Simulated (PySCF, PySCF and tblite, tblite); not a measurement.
**C₈H₈O: conformers and averaged spectra**

Which conformers does C₈H₈O (`C=COc1ccccc1`) populate, and what do their averaged NMR parameters look like?

Computed with tblite 0.8.0 (tight binding) and PySCF 2.14.0 (DFT, with response routines of our own); each step states its level. Atoms count from 0 throughout.

## 1. The starting structure

17 atoms, charge 0, multiplicity 1; geometry from: MMFF94s geometry.

Bonds of the start (Å): C0–C1 1.35, C0–H10 1.08, C0–H9 1.08, C1–H11 1.08, C1–O2 1.37, C3–C4 1.41, C3–C8 1.38, C4–C5 1.40, C4–H12 1.08, C5–C6 1.40, C5–H13 1.08, C6–C7 1.40, C6–H14 1.09, C7–C8 1.40, C7–H15 1.08, C8–H16 1.09, O2–C3 1.38.

## 2. GFN2-xTB relaxation, conformer 1

Job settings and geometry (Å):

```
{"job": {"xc": "GFN2-xTB", "basis": "xTB", "kind": "relax"}, "charge": 0, "multiplicity": 1}
C      3.560900    -0.248700    -0.023200
C      2.259700     0.018500     0.202800
O      1.272400    -0.813000    -0.241800
C     -0.025400    -0.361600    -0.070000
C     -0.880300    -1.153100     0.721100
C     -2.208700    -0.754600     0.894400
C     -2.670700     0.417900     0.289700
C     -1.812000     1.188900    -0.495300
C     -0.487900     0.786200    -0.683100
H      3.844100    -1.119400    -0.590800
H      4.327400     0.406300     0.352800
H      1.931100     0.866300     0.789700
H     -0.517900    -2.062600     1.185000
H     -2.867900    -1.357600     1.503400
H     -3.708000     0.730600     0.436700
H     -2.190800     2.087800    -0.966800
H      0.166900     1.380200    -1.313700
```

On the command line:

```bash
> OMP_NUM_THREADS=1 python ens_run.py task.json out
```

This one command runs the whole study; its stages follow in the order run.

What it wrote:

```text
step      E/eV     max force
  0    -686.34550    1.423
  1    -686.37350    1.303
  2    -686.39323    0.268
  3    -686.39957    0.189
  4    -686.40360    0.202
  5    -686.40493    0.108
  6    -686.40605    0.092
  7    -686.40714    0.116
  8    -686.40863    0.106
  9    -686.40999    0.111
 10    -686.41109    0.082
 11    -686.41200    0.109
 12    -686.41310    0.124
 13    -686.41466    0.121
 14    -686.41677    0.133
 15    -686.41941    0.149
 16    -686.42266    0.196
 17    -686.42680    0.229
 18    -686.43173    0.200
 19    -686.43630    0.191
 20    -686.43975    0.181
 21    -686.44294    0.152
 22    -686.44633    0.139
 23    -686.45015    0.209
 24    -686.45390    0.225
 25    -686.45744    0.209
 26    -686.46080    0.139
 27    -686.46352    0.101
 28    -686.46482    0.128
 29    -686.46709    0.136
 30    -686.46855    0.087
 31    -686.46973    0.062
 32    -686.47054    0.065
 33    -686.47117    0.059
 34    -686.47170    0.052
 35    -686.47222    0.044
 36    -686.47274    0.048
 37    -686.47319    0.048
 38    -686.47363    0.044
 39    -686.47404    0.047
 40    -686.47448    0.054
 41    -686.47497    0.050
 42    -686.47549    0.055
 43    -686.47601    0.051
 44    -686.47645    0.052
 45    -686.47684    0.051
 46    -686.47727    0.050
 47    -686.47786    0.051
 48    -686.47863    0.063
 49    -686.47952    0.081
 50    -686.48039    0.093
 51    -686.48110    0.071
 52    -686.48166    0.057
 53    -686.48203    0.040
 54    -686.48203    0.040
 55    -686.48213    0.034
 56    -686.48236    0.046
 57    -686.48248    0.045
 58    -686.48264    0.028
 59    -686.48274    0.027
 60    -686.48281    0.019
 61    -686.48287    0.020
 62    -686.48292    0.015
 63    -686.48295    0.013
 64    -686.48298    0.017
 65    -686.48300    0.013
 66    -686.48302    0.009
 67    -686.48303    0.007
 68    -686.48304    0.008
 69    -686.48305    0.007
 70    -686.48306    0.005
 71    -686.48307    0.007
 72    -686.48307    0.009
 73    -686.48308    0.006
 74    -686.48308    0.005
 75    -686.48308    0.005
 76    -686.48309    0.008
 77    -686.48309    0.009
 78    -686.48310    0.006
 79    -686.48310    0.004
```

Relaxing gained 0.138 eV and moved the atoms by 0.28 Å on average (rms).

GFN2-xTB relaxation, conformer 2:

Job settings and geometry (Å):

```
{"job": {"xc": "GFN2-xTB", "basis": "xTB", "kind": "relax"}, "charge": 0, "multiplicity": 1}
C      2.696800    -0.275700     0.498300
C      2.404300     0.550500    -0.532300
O      1.218300     1.148900    -0.816300
C      0.041500     0.553400    -0.431100
C     -0.825900     1.270400     0.400000
C     -2.043700     0.708100     0.783900
C     -2.386900    -0.567800     0.347900
C     -1.521000    -1.281700    -0.478600
C     -0.307500    -0.728500    -0.877100
H      1.933300    -0.564300     1.230700
H      3.688900    -0.663600     0.631000
H      3.157500     0.870700    -1.229000
H     -0.557500     2.271900     0.732300
H     -2.709700     1.267600     1.425700
H     -3.338100    -0.999500     0.659300
H     -1.808300    -2.276800    -0.817700
H      0.351000    -1.271700    -1.536900
```

What it wrote:

```text
step      E/eV     max force
  0    -686.37152    1.736
  1    -686.40325    1.324
  2    -686.42398    0.309
  3    -686.43091    0.247
  4    -686.43517    0.184
  5    -686.43660    0.125
  6    -686.43817    0.104
  7    -686.43972    0.131
  8    -686.44160    0.125
  9    -686.44323    0.110
 10    -686.44457    0.077
 11    -686.44570    0.090
 12    -686.44700    0.112
 13    -686.44863    0.121
 14    -686.45024    0.095
 15    -686.45142    0.083
 16    -686.45228    0.077
 17    -686.45316    0.080
 18    -686.45420    0.102
 19    -686.45538    0.097
 20    -686.45647    0.086
 21    -686.45736    0.088
 22    -686.45816    0.078
 23    -686.45900    0.086
 24    -686.45982    0.100
 25    -686.46052    0.093
 26    -686.46114    0.063
 27    -686.46176    0.063
 28    -686.46244    0.066
 29    -686.46321    0.076
 30    -686.46412    0.099
 31    -686.46522    0.096
 32    -686.46643    0.081
 33    -686.46751    0.070
 34    -686.46829    0.071
 35    -686.46896    0.069
 36    -686.46974    0.088
 37    -686.47057    0.086
 38    -686.47120    0.067
 39    -686.47157    0.054
 40    -686.47186    0.042
 41    -686.47221    0.040
 42    -686.47221    0.040
 43    -686.47230    0.028
 44    -686.47246    0.030
 45    -686.47254    0.033
 46    -686.47271    0.029
 47    -686.47282    0.029
 48    -686.47296    0.031
 49    -686.47309    0.034
 50    -686.47322    0.031
 51    -686.47337    0.037
 52    -686.47352    0.041
 53    -686.47367    0.036
 54    -686.47384    0.035
 55    -686.47406    0.041
 56    -686.47436    0.042
 57    -686.47470    0.041
 58    -686.47500    0.039
 59    -686.47525    0.045
 60    -686.47554    0.060
 61    -686.47589    0.062
 62    -686.47627    0.049
 63    -686.47662    0.056
 64    -686.47697    0.049
 65    -686.47738    0.064
 66    -686.47785    0.071
 67    -686.47832    0.057
 68    -686.47871    0.058
 69    -686.47906    0.057
 70    -686.47943    0.050
 71    -686.47976    0.043
 72    -686.48001    0.041
 73    -686.48019    0.034
 74    -686.48033    0.027
 75    -686.48044    0.032
 76    -686.48052    0.020
 77    -686.48059    0.022
 78    -686.48066    0.020
 79    -686.48074    0.019
 80    -686.48081    0.027
 81    -686.48090    0.033
 82    -686.48102    0.032
 83    -686.48113    0.026
 84    -686.48122    0.022
 85    -686.48129    0.021
 86    -686.48136    0.021
 87    -686.48145    0.021
 88    -686.48155    0.025
 89    -686.48166    0.026
 90    -686.48177    0.027
 91    -686.48190    0.030
 92    -686.48201    0.026
 93    -686.48209    0.021
 94    -686.48214    0.023
 95    -686.48220    0.025
 96    -686.48226    0.026
 97    -686.48233    0.020
 98    -686.48238    0.018
 99    -686.48244    0.017
100    -686.48249    0.022
101    -686.48255    0.020
102    -686.48261    0.015
103    -686.48265    0.016
104    -686.48268    0.012
105    -686.48271    0.011
106    -686.48272    0.009
107    -686.48272    0.010
108    -686.48273    0.007
109    -686.48274    0.006
110    -686.48275    0.006
111    -686.48275    0.004
112    -686.48275    0.005
113    -686.48275    0.004
```

Gain 0.111 eV; displacement 0.26 Å root mean square.

## 3. DFT optimisation, start 1: PBE0-D3(BJ)/def2-SVP

Job settings and geometry (Å):

```
{"job": {"kind": "geom", "xc": "PBE0", "basis": "def2-SVP", "d3": "d3bj", "grid": 1, "maxiter": 40}, "charge": 0, "multiplicity": 1}
C      3.534323    -0.257696    -0.167831
C      2.300287     0.108809     0.136627
O      1.283470    -0.791697     0.201670
C     -0.011710    -0.353682     0.184739
C     -0.958514    -1.187062     0.777172
C     -2.290999    -0.826811     0.780757
C     -2.695240     0.363807     0.197445
C     -1.757366     1.183313    -0.404092
C     -0.418897     0.830583    -0.419785
H      3.767782    -1.276161    -0.419556
H      4.336912     0.454362    -0.157905
H      2.050341     1.131934     0.397064
H     -0.625275    -2.108960     1.227606
H     -3.017745    -1.475875     1.246123
H     -3.736773     0.646901     0.205013
H     -2.065920     2.105003    -0.875210
H      0.298326     1.465262    -0.918914
```

What it wrote:

```text
step      E/eV     max force
  0    -10452.99879   0.6613
  1    -10453.04905   0.1420
  2    -10453.05006   0.0394
  3    -10453.04970   0.1824
  4    -10453.05078   0.0236
```

Run time: 61 s. Hardware: 1 thread of Arm Neoverse V1, shared host; peak memory 0.65 GiB.

Gain 0.052 eV; displacement 0.07 Å root mean square.

## 4. DFT optimisation, start 2: PBE0-D3(BJ)/def2-SVP

Job settings and geometry (Å):

```
{"job": {"kind": "geom", "xc": "PBE0", "basis": "def2-SVP", "d3": "d3bj", "grid": 1, "maxiter": 40}, "charge": 0, "multiplicity": 1}
C      2.713975    -0.453620     0.260120
C      2.418849     0.600105    -0.483032
O      1.217701     1.216842    -0.629671
C      0.047901     0.582225    -0.282489
C     -0.914395     1.336618     0.380066
C     -2.140763     0.776555     0.684915
C     -2.415905    -0.534314     0.333990
C     -1.461502    -1.280029    -0.336905
C     -0.232333    -0.729233    -0.650157
H      1.975156    -0.979925     0.839130
H      3.724059    -0.812854     0.309105
H      3.171629     1.141029    -1.042101
H     -0.685586     2.357547     0.643861
H     -2.883187     1.366343     1.201555
H     -3.372712    -0.971370     0.576245
H     -1.674985    -2.298729    -0.625280
H      0.505102    -1.305160    -1.189261
```

What it wrote:

```text
step      E/eV     max force
  0    -10452.95226   0.6600
  1    -10453.00790   0.2134
  2    -10453.01037   0.2816
  3    -10453.01170   0.1692
  4    -10453.01429   0.1109
  5    -10453.01574   0.2758
  6    -10453.01793   0.1031
  7    -10453.02018   0.1177
  8    -10453.02192   0.2604
  9    -10453.02253   0.1500
 10    -10453.02279   0.1559
 11    -10453.02315   0.1625
 12    -10453.02371   0.0412
 13    -10453.02387   0.0867
 14    -10453.02411   0.0708
 15    -10453.02453   0.0748
 16    -10453.02464   0.0417
 17    -10453.02469   0.0266
 18    -10453.02441   0.1085
 19    -10453.02472   0.0135
```

It took 4.2 min on 1 thread of Arm Neoverse V1, shared host; peak memory 0.67 GiB.

Gain 0.072 eV; displacement 0.48 Å root mean square.

## 5. DFT optimisation, start 3: PBE0-D3(BJ)/def2-SVP

Job settings and geometry (Å):

```
{"job": {"kind": "geom", "xc": "PBE0", "basis": "def2-SVP", "d3": "d3bj", "grid": 1, "maxiter": 40}, "charge": 0, "multiplicity": 1}
C      3.552743    -0.245675    -0.020599
C      2.265109     0.014128     0.214340
O      1.263679    -0.809193    -0.243362
C      0.091468    -0.199381    -0.617706
C     -1.074186    -0.549795     0.061499
C     -2.289913     0.024194    -0.310881
C     -2.337021     0.933892    -1.368738
C     -1.170720     1.266053    -2.060279
C      0.046579     0.693936    -1.689734
H      3.848791    -1.118106    -0.593472
H      4.330882     0.408298     0.356255
H      1.935339     0.869668     0.789742
H     -1.033784    -1.263914     0.878884
H     -3.200496    -0.240675     0.220021
H     -3.285564     1.378272    -1.659885
H     -1.211959     1.964555    -2.891902
H      0.950877     0.936901    -2.239929
```

What it wrote:

```text
step      E/eV     max force
  0    -10452.94502   0.9709
  1    -10452.98593   0.2775
  2    -10452.99849   0.4225
  3    -10453.01015   0.2759
  4    -10453.02140   0.2977
  5    -10453.03469   0.2819
  6    -10452.99386   1.7126
  7    -10453.04014   0.2316
  8    -10453.04440   0.1620
  9    -10453.04659   0.1243
 10    -10453.04673   0.1885
 11    -10453.04735   0.2215
 12    -10453.04778   0.1581
 13    -10453.04895   0.0916
 14    -10453.04932   0.1433
 15    -10453.05003   0.0668
 16    -10453.05096   0.0497
 17    -10453.05120   0.0281
 18    -10453.05125   0.0081
```

Run time: 4 min. Hardware: 1 thread of Arm Neoverse V1, shared host; peak memory 0.66 GiB.

Gain 0.106 eV; displacement 0.36 Å root mean square.

## 6. Shieldings, conformer 1: wB97X-D/pcSseg-1 in chloroform

Job settings and geometry (Å):

```
{"job": {"xc": "wB97X-D", "basis": "pcSseg-1", "solvent": "chloroform", "kind": "nmr", "pop": true}, "charge": 0, "multiplicity": 1}
C      3.517814    -0.234405    -0.218590
C      2.296421     0.098092     0.194269
O      1.284353    -0.802624     0.239429
C     -0.005392    -0.370491     0.203137
C     -0.960489    -1.193324     0.806258
C     -2.300165    -0.822048     0.787463
C     -2.697431     0.368327     0.174775
C     -1.739800     1.178285    -0.430893
C     -0.393167     0.814049    -0.428313
H      3.734845    -1.240183    -0.585298
H      4.321361     0.501033    -0.174082
H      2.046975     1.098765     0.569630
H     -0.626430    -2.115210     1.285919
H     -3.042764    -1.467720     1.262652
H     -3.750108     0.658597     0.165473
H     -2.040407     2.104801    -0.926294
H      0.347386     1.436083    -0.934612
```

What it wrote:

```text
coarse grid: 14736 points
cycle   1  E = -384.5468674771  dE =  1.876e+00  |g| = 5.315e-01  |ddm| = 3.927e+00
cycle   2  E = -384.5650011761  dE = -1.813e-02  |g| = 5.041e-01  |ddm| = 7.884e-01
cycle   3  E = -384.6084498563  dE = -4.345e-02  |g| = 6.165e-02  |ddm| = 3.349e-01
cycle   4  E = -384.6091114255  dE = -6.616e-04  |g| = 3.055e-02  |ddm| = 7.162e-02
cycle   5  E = -384.6093130302  dE = -2.016e-04  |g| = 8.231e-03  |ddm| = 3.124e-02
cycle   6  E = -384.6093288996  dE = -1.587e-05  |g| = 1.796e-03  |ddm| = 8.756e-03
cycle   7  E = -384.6093299717  dE = -1.072e-06  |g| = 6.474e-04  |ddm| = 2.381e-03
final grid: 143848 points
cycle   8  E = -384.6762476059  dE = -1.774e-04  |g| = 3.346e-03  |ddm| = 5.188e-02
cycle   9  E = -384.6762502579  dE = -2.652e-06  |g| = 2.049e-03  |ddm| = 8.370e-03
cycle  10  E = -384.6762510035  dE = -7.456e-07  |g| = 9.049e-04  |ddm| = 2.437e-03
cycle  11  E = -384.6762511804  dE = -1.768e-07  |g| = 1.878e-04  |ddm| = 1.066e-03
cycle  12  E = -384.6762511888  dE = -8.438e-09  |g| = 6.432e-05  |ddm| = 2.241e-04
cycle  13  E = -384.6762511903  dE = -1.462e-09  |g| = 2.471e-05  |ddm| = 1.190e-04
cycle  14  E = -384.6762511906  dE = -2.968e-10  |g| = 8.102e-06  |ddm| = 4.385e-05
converged SCF energy = -384.6762511906

GIAO shielding tensors (ppm)
atom      isotropic    diamagn.    paramagn.     s11        s22        s33       span
  0 C       83.378     255.872    -172.494    -23.617    110.931    162.820    186.437
  1 C       28.341     256.011    -227.671    -83.407     69.014     99.415    182.823
  2 O      158.803     401.017    -242.214     96.054    136.541    243.813    147.759
  3 C       20.582     255.308    -234.726    -72.326     21.215    112.856    185.182
  4 C       60.177     253.168    -192.991    -31.082     46.748    164.865    195.947
  5 C       47.256     254.334    -207.079    -64.639     31.088    175.318    239.956
  6 C       55.322     254.774    -199.452    -54.964     42.787    178.142    233.106
  7 C       47.373     254.091    -206.718    -64.849     31.663    175.304    240.153
  8 C       64.943     257.866    -192.923    -27.029     48.394    173.463    200.492
  9 H       26.138      30.503      -4.364     23.056     24.743     30.616      7.560
 10 H       26.530      27.985      -1.455     24.094     25.551     29.945      5.851
 11 H       24.720      31.517      -6.797     22.528     22.938     28.695      6.167
 12 H       24.041      31.376      -7.335     20.167     24.125     27.830      7.664
 13 H       23.730      28.904      -5.174     20.371     24.392     26.426      6.055
 14 H       24.030      28.880      -4.850     20.806     24.900     26.385      5.580
 15 H       23.754      30.022      -6.268     20.338     24.240     26.683      6.345
 16 H       24.358      33.208      -8.851     20.151     24.086     28.835      8.684
```

Run time: 37 s. Hardware: 1 thread of Arm Neoverse V1, shared host; peak memory 1.1 GiB.

In short: HOMO -8.30 eV, LUMO 1.32 eV; dipole 1.43 D.

## 7. Single-point energy, conformer 1: B3LYP/def2-SVPD in chloroform

The job, as its differences from that of step 6:

```diff
@@ -1,2 +1,2 @@
-{"job": {"xc": "wB97X-D", "basis": "pcSseg-1", "solvent": "chloroform", "kind": "nmr", "pop": true}, "charge": 0, "multiplicity": 1}
+{"job": {"xc": "B3LYP", "basis": "def2-SVPD", "solvent": "chloroform", "kind": "sp"}, "charge": 0, "multiplicity": 1}
 C      3.517814    -0.234405    -0.218590
```

What it wrote:

```text
coarse grid: 14736 points
cycle   1  E = -384.4471737643  dE =  1.375e+00  |g| = 5.803e-01  |ddm| = 1.717e+01
cycle   2  E = -384.4005626051  dE =  4.661e-02  |g| = 7.552e-01  |ddm| = 4.513e+00
cycle   3  E = -384.5218938257  dE = -1.213e-01  |g| = 9.709e-02  |ddm| = 1.700e+00
cycle   4  E = -384.5239124283  dE = -2.019e-03  |g| = 3.459e-02  |ddm| = 4.715e-01
cycle   5  E = -384.5242108460  dE = -2.984e-04  |g| = 1.089e-02  |ddm| = 2.187e-01
cycle   6  E = -384.5242381971  dE = -2.735e-05  |g| = 4.010e-03  |ddm| = 3.626e-02
cycle   7  E = -384.5242419738  dE = -3.777e-06  |g| = 9.460e-04  |ddm| = 1.626e-02
final grid: 143848 points
cycle   8  E = -384.6047358754  dE = -5.123e-05  |g| = 5.796e-03  |ddm| = 2.756e-01
cycle   9  E = -384.6047265312  dE =  9.344e-06  |g| = 8.825e-03  |ddm| = 6.195e-02
cycle  10  E = -384.6047437701  dE = -1.724e-05  |g| = 1.513e-03  |ddm| = 3.075e-02
cycle  11  E = -384.6047443259  dE = -5.558e-07  |g| = 1.609e-04  |ddm| = 5.120e-03
cycle  12  E = -384.6047443294  dE = -3.566e-09  |g| = 1.162e-04  |ddm| = 1.625e-03
cycle  13  E = -384.6047443327  dE = -3.281e-09  |g| = 2.431e-05  |ddm| = 2.808e-04
cycle  14  E = -384.6047443329  dE = -1.396e-10  |g| = 5.733e-06  |ddm| = 1.262e-04
converged SCF energy = -384.6047443329
```

Run time: 21 s. Hardware: 1 thread of Arm Neoverse V1, shared host; peak memory 1 GiB.

In short: HOMO -6.31 eV, LUMO -0.62 eV; dipole 1.28 D.

## 8. Shieldings, conformer 2: wB97X-D/pcSseg-1 in chloroform

Job settings and geometry (Å):

```
{"job": {"xc": "wB97X-D", "basis": "pcSseg-1", "solvent": "chloroform", "kind": "nmr", "pop": false}, "charge": 0, "multiplicity": 1}
C      2.555325    -0.094309     0.622593
C      2.386694     0.629523    -0.485158
O      1.221275     0.901349    -1.123056
C      0.057183     0.402476    -0.593088
C     -0.641338     1.144118     0.357559
C     -1.847561     0.654329     0.854360
C     -2.349212    -0.567515     0.405839
C     -1.640377    -1.301348    -0.545064
C     -0.432287    -0.820545    -1.046200
H      1.722451    -0.562474     1.150736
H      3.562969    -0.225659     1.016744
H      3.219044     1.098822    -1.016385
H     -0.231683     2.098933     0.692602
H     -2.400986     1.234566     1.597116
H     -3.296164    -0.946999     0.796114
H     -2.031328    -2.256865    -0.902855
H      0.138998    -1.376372    -1.791768
```

What it wrote:

```text
coarse grid: 14736 points
cycle   1  E = -384.5485349821  dE =  1.861e+00  |g| = 5.285e-01  |ddm| = 3.940e+00
cycle   2  E = -384.5679047093  dE = -1.937e-02  |g| = 4.954e-01  |ddm| = 7.215e-01
cycle   3  E = -384.6086875276  dE = -4.078e-02  |g| = 6.428e-02  |ddm| = 3.120e-01
cycle   4  E = -384.6093695447  dE = -6.820e-04  |g| = 3.232e-02  |ddm| = 7.281e-02
cycle   5  E = -384.6096023802  dE = -2.328e-04  |g| = 8.060e-03  |ddm| = 3.283e-02
cycle   6  E = -384.6096182249  dE = -1.584e-05  |g| = 1.759e-03  |ddm| = 9.275e-03
cycle   7  E = -384.6096192761  dE = -1.051e-06  |g| = 6.045e-04  |ddm| = 2.334e-03
final grid: 143848 points
cycle   8  E = -384.6761334830  dE = -2.123e-04  |g| = 4.138e-03  |ddm| = 5.085e-02
cycle   9  E = -384.6761370268  dE = -3.544e-06  |g| = 2.355e-03  |ddm| = 8.822e-03
cycle  10  E = -384.6761382608  dE = -1.234e-06  |g| = 6.787e-04  |ddm| = 2.578e-03
cycle  11  E = -384.6761383834  dE = -1.226e-07  |g| = 1.975e-04  |ddm| = 1.060e-03
cycle  12  E = -384.6761383938  dE = -1.041e-08  |g| = 5.661e-05  |ddm| = 2.286e-04
cycle  13  E = -384.6761383951  dE = -1.247e-09  |g| = 2.469e-05  |ddm| = 1.020e-04
cycle  14  E = -384.6761383953  dE = -1.809e-10  |g| = 9.983e-06  |ddm| = 3.551e-05
converged SCF energy = -384.6761383953

GIAO shielding tensors (ppm)
atom      isotropic    diamagn.    paramagn.     s11        s22        s33       span
  0 C       91.504     258.576    -167.072     -6.699    109.864    171.346    178.045
  1 C       21.016     249.122    -228.106    -90.784     51.740    102.090    192.874
  2 O      164.351     402.957    -238.606     79.486    197.236    216.331    136.846
  3 C       23.540     259.451    -235.911    -81.643     39.023    113.240    194.882
  4 C       53.986     253.827    -199.841    -43.785     39.332    166.411    210.195
  5 C       47.282     255.378    -208.096    -64.349     30.970    175.225    239.575
  6 C       51.692     254.996    -203.303    -59.834     36.208    178.703    238.537
  7 C       47.213     255.360    -208.147    -64.623     30.981    175.281    239.903
  8 C       54.170     253.684    -199.514    -43.535     40.168    165.878    209.413
  9 H       27.783      33.797      -6.013     24.725     26.100     32.525      7.800
 10 H       27.110      28.049      -0.939     25.734     25.998     29.598      3.864
 11 H       24.362      28.098      -3.737     22.089     25.156     25.839      3.750
 12 H       23.977      32.080      -8.104     20.454     23.259     28.217      7.764
 13 H       23.627      29.810      -6.183     20.364     24.122     26.394      6.030
 14 H       23.797      29.352      -5.554     20.668     24.547     26.178      5.509
 15 H       23.624      29.751      -6.127     20.368     24.123     26.381      6.013
 16 H       23.980      32.010      -8.030     20.438     23.356     28.145      7.707
```

Run time: 36 s. Hardware: 1 thread of Arm Neoverse V1, shared host; peak memory 1.2 GiB.

Key values: HOMO -8.75 eV, LUMO 1.32 eV; dipole 1.10 D.

(Continued in part 2 of 3.)
